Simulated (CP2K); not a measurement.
# C2H3GaS (SMILES C1=[CH][GaH][S]1): a first try and a second

Aim: energy and gradient of C2H3GaS at GFN1-xTB.

Program for the calculation: CP2K 2026.2.

1 further run of the same task is left out (set aside as unsound or not needed).

**1. The system as given**

C2H3GaS: 7 atoms, total charge 0, spin state singlet. As SMILES, `C1=[CH][GaH][S]1`. The shape comes from GFN2-xTB, which is rough for such elements, and wasn't checked as a minimum.

Bond lengths: C1–C2 1.342 Å, C2–Ga3 2.022 Å, C1–S4 1.771 Å, Ga3–S4 2.300 Å, C1–H5 1.080 Å, C2–H6 1.083 Å, Ga3–H7 1.605 Å. Angles: C1–C2–Ga3 92.0°, C2–C1–S4 118.3°, C2–Ga3–S4 76.4°, C1–S4–Ga3 73.2°, C1–C2–H6 122.8°, Ga3–C2–H6 145.2°, C2–C1–H5 127.0°, S4–C1–H5 114.7°, C2–Ga3–H7 146.1°, S4–Ga3–H7 137.5°.

**2. The input as first written**

File run.inp:

```
&GLOBAL
  PROJECT run
  RUN_TYPE ENERGY_FORCE
  PRINT_LEVEL MEDIUM
&END

&FORCE_EVAL
  METHOD QS
  &DFT
    CHARGE 1
    &QS
      METHOD XTB
      EPS_DEFAULT 1.0E-10
      &XTB
        GFN_TYPE TBLITE
        &TBLITE
          METHOD GFN1
        &END
        CHECK_ATOMIC_CHARGES F
      &END
    &END
    &POISSON
      PERIODIC NONE
      POISSON_SOLVER ANALYTIC
    &END
    # SCF settings
    &SCF
      SCF_GUESS ATOMIC
      EPS_SCF 1.0E-06
      MAX_SCF 150
      ADDED_MOS 4
      &DIAGONALIZATION
        ALGORITHM STANDARD
      &END
      &MIXING
        METHOD DIRECT_P_MIXING
        ALPHA 0.4
      &END
    &END
    &PRINT
      &MOMENTS
        PERIODIC F
        REFERENCE COM
        MAX_MOMENT 1
      &END
      &MO ON
        ENERGIES T
        OCCUPATION_NUMBERS T
        NDIGITS 6
        &EACH
          QS_SCF 0
        &END
        ADD_LAST NUMERIC
      &END
      &HIRSHFELD OFF
      &END
    &END
  &END
  &SUBSYS
    &CELL
      ABC 16.1 15.4 14.9
      PERIODIC NONE
    &END
    &COORD
      SCALED T
      C    0.42710901   0.55217695   0.48321107
      C    0.48702578   0.55876266   0.54542785
      Ga   0.54736988   0.45388604   0.49635268
      S    0.43364565   0.46687435   0.40384732
      H    0.37370901   0.59393409   0.47546074
      H    0.48748230   0.60909578   0.59615268
      H    0.62629099   0.39090422   0.50619765
    &END
  &END
  # extra output
  &PRINT
    &FORCES ON
    &END
  &END
&END
```

Command:

```console
$ OMP_NUM_THREADS=1 cp2k.psmp -i run.inp -o run.out
```

The log of the run:

```text
CP2K| version string:                                       CP2K version 2026.2
[...]
 GLOBAL| Method name                                                        CP2K
[...]
 GLOBAL| Run type                                                   ENERGY_FORCE
[...]
                             - Atoms:                                          7
[...]
                             - Spherical basis functions:                     32
[...]
 Number of electrons:                                                         19
[...]
  *** SCF run converged in    15 steps ***
[...]
  Fermi energy:                                                -0.62990103625368
[...]
 TB_DIPOLE| Moment [Debye]          0.36894947       1.12107508       1.40163320
 TB_DIPOLE| Derivative [a.u.]       0.00000000       0.00000000       0.00000000
[...]
 ENERGY| Total FORCE_EVAL ( QS ) energy [hartree]            -10.311722620488480
 FORCES| Atomic forces [hartree/bohr]
 FORCES|   Atom     x               y               z               |f|
 FORCES|      1 -2.89723992E-02 -7.43147057E-03 -3.20987243E-02   4.38743066E-02
 FORCES|      2  2.37957588E-02 -1.21591249E-02  8.71381750E-03   2.81071712E-02
 FORCES|      3  2.48376094E-02 -1.38734607E-02  7.83418974E-03   2.95085459E-02
 FORCES|      4  6.11441003E-04  1.56925856E-02  1.56809076E-02   2.21928359E-02
 FORCES|      5 -3.69223968E-03  3.92720020E-03  6.87079543E-04   5.43393169E-03
 FORCES|      6 -2.49808158E-03  4.32067144E-03  1.97506771E-03   5.36744872E-03
 FORCES|      7 -1.40820887E-02  9.52359902E-03 -2.79233776E-03   1.72279224E-02
 FORCES| Sum    -3.40005801E-16 -1.11022302E-16 -6.89552582E-17
 FORCES| Total atomic force                                       3.64259144E-16
[...]
```

It took 0.42 s on 1 thread of Arm Neoverse N1, shared host; peak memory 0.14 GiB.

**3. What went wrong**

The program ended normally, but the settings are unsound, so its numbers aren't properties of the molecule.

What is wrong: the electron count doesn't fit the spin or reference typed: an even count needs an odd multiplicity, an odd count an even one. To mend it: charge 0 in place of 1. That is the species meant; for the charge typed, the multiplicity would have to change.

**4. Try two**

File job.inp:

```
&GLOBAL
   PROJECT job
   RUN_TYPE ENERGY_FORCE
   PRINT_LEVEL MEDIUM
&END GLOBAL

&FORCE_EVAL
   METHOD QUICKSTEP
   &DFT
      ! Quickstep
      &QS
         METHOD XTB
         EPS_DEFAULT 1.0E-10
         &XTB
            GFN_TYPE TBLITE
            &TBLITE
               METHOD GFN1
            &END TBLITE
            CHECK_ATOMIC_CHARGES F
         &END XTB
      &END QS
      &POISSON
         PERIODIC NONE
         POISSON_SOLVER ANALYTIC
      &END POISSON
      &SCF
         SCF_GUESS ATOMIC
         EPS_SCF 1.0E-06
         MAX_SCF 150
         ADDED_MOS 4
         &DIAGONALIZATION
            ALGORITHM STANDARD
         &END DIAGONALIZATION
         &MIXING
            METHOD DIRECT_P_MIXING
            ALPHA 0.4
         &END MIXING
      &END SCF
      &PRINT
         &MOMENTS
            PERIODIC F
            REFERENCE COM
            MAX_MOMENT 1
         &END MOMENTS
         &MO ON
            ENERGIES T
            OCCUPATION_NUMBERS T
            NDIGITS 6
            &EACH
               QS_SCF 0
            &END EACH
            ADD_LAST NUMERIC
         &END MO
         &HIRSHFELD OFF
         &END HIRSHFELD
      &END PRINT
   &END DFT
   ! structure
   &SUBSYS
      ! box in angstrom
      &CELL
         ABC 16.1 15.4 14.9
         PERIODIC NONE
      &END CELL
      &COORD
         SCALED T
         C    0.42710901   0.55217695   0.48321107
         C    0.48702578   0.55876266   0.54542785
         Ga   0.54736988   0.45388604   0.49635268
         S    0.43364565   0.46687435   0.40384732
         H    0.37370901   0.59393409   0.47546074
         H    0.48748230   0.60909578   0.59615268
         H    0.62629099   0.39090422   0.50619765
      &END COORD
   &END SUBSYS
   &PRINT
      &FORCES ON
      &END FORCES
   &END PRINT
&END FORCE_EVAL
```

Command:

```console
$ OMP_NUM_THREADS=1 cp2k.psmp job.inp > job.out
```

The log of the run:

```text
CP2K| version string:                                       CP2K version 2026.2
[...]
 GLOBAL| Method name                                                        CP2K
[...]
 GLOBAL| Run type                                                   ENERGY_FORCE
[...]
                             - Atoms:                                          7
[...]
                             - Spherical basis functions:                     32
[...]
 Number of electrons:                                                         20
[...]
  *** SCF run converged in    13 steps ***
[...]
  Fermi energy:                                                -0.27986558074104
[...]
 TB_DIPOLE| Moment [Debye]          0.90852369      -0.19085055       0.59643430
 TB_DIPOLE| Derivative [a.u.]       0.00000000       0.00000000       0.00000000
[...]
 ENERGY| Total FORCE_EVAL ( QS ) energy [hartree]            -10.816540338819129
 FORCES| Atomic forces [hartree/bohr]
 FORCES|   Atom     x               y               z               |f|
 FORCES|      1 -6.80070016E-03  6.26443311E-03  2.24883659E-04   9.24895764E-03
 FORCES|      2  7.93722312E-03 -1.23386839E-02 -5.17528260E-03   1.55571907E-02
 FORCES|      3 -1.09216216E-03 -4.96848229E-04 -1.48608743E-03   1.91000843E-03
 FORCES|      4  1.14358011E-02 -5.94598249E-03  4.09967875E-03   1.35255174E-02
 FORCES|      5 -2.85118691E-03  4.21796117E-03  1.61641756E-03   5.34165414E-03
 FORCES|      6 -1.70768517E-03  3.67025021E-03  2.13711804E-03   4.57757564E-03
 FORCES|      7 -6.92128980E-03  4.62887013E-03 -1.41672797E-03   8.44617128E-03
 FORCES| Sum    -1.72604986E-16 -9.54097912E-18 -7.02563008E-17
 FORCES| Total atomic force                                       1.86599730E-16
[...]
```

It took 0.42 s on 1 thread of Arm Neoverse N1, shared host; peak memory 0.14 GiB.

**5. Summary of results**

Level: GFN1-xTB.

| quantity | value |
| --- | --- |
| total energy | -10.81654 Eh |
| dipole moment (from atomic charges alone) | 1.10 D |
| HOMO energy | -10.42 eV |
| LUMO energy | -6.72 eV |
| HOMO–LUMO gap | 3.70 eV |
| largest force on an atom | 0.800 eV/Å |

What this shows: The dipole comes from point charges on the atoms alone, without atomic dipoles, so it is partial. The largest force is 0.80 eV/Å: the shape isn't a stationary point for this species at this level.
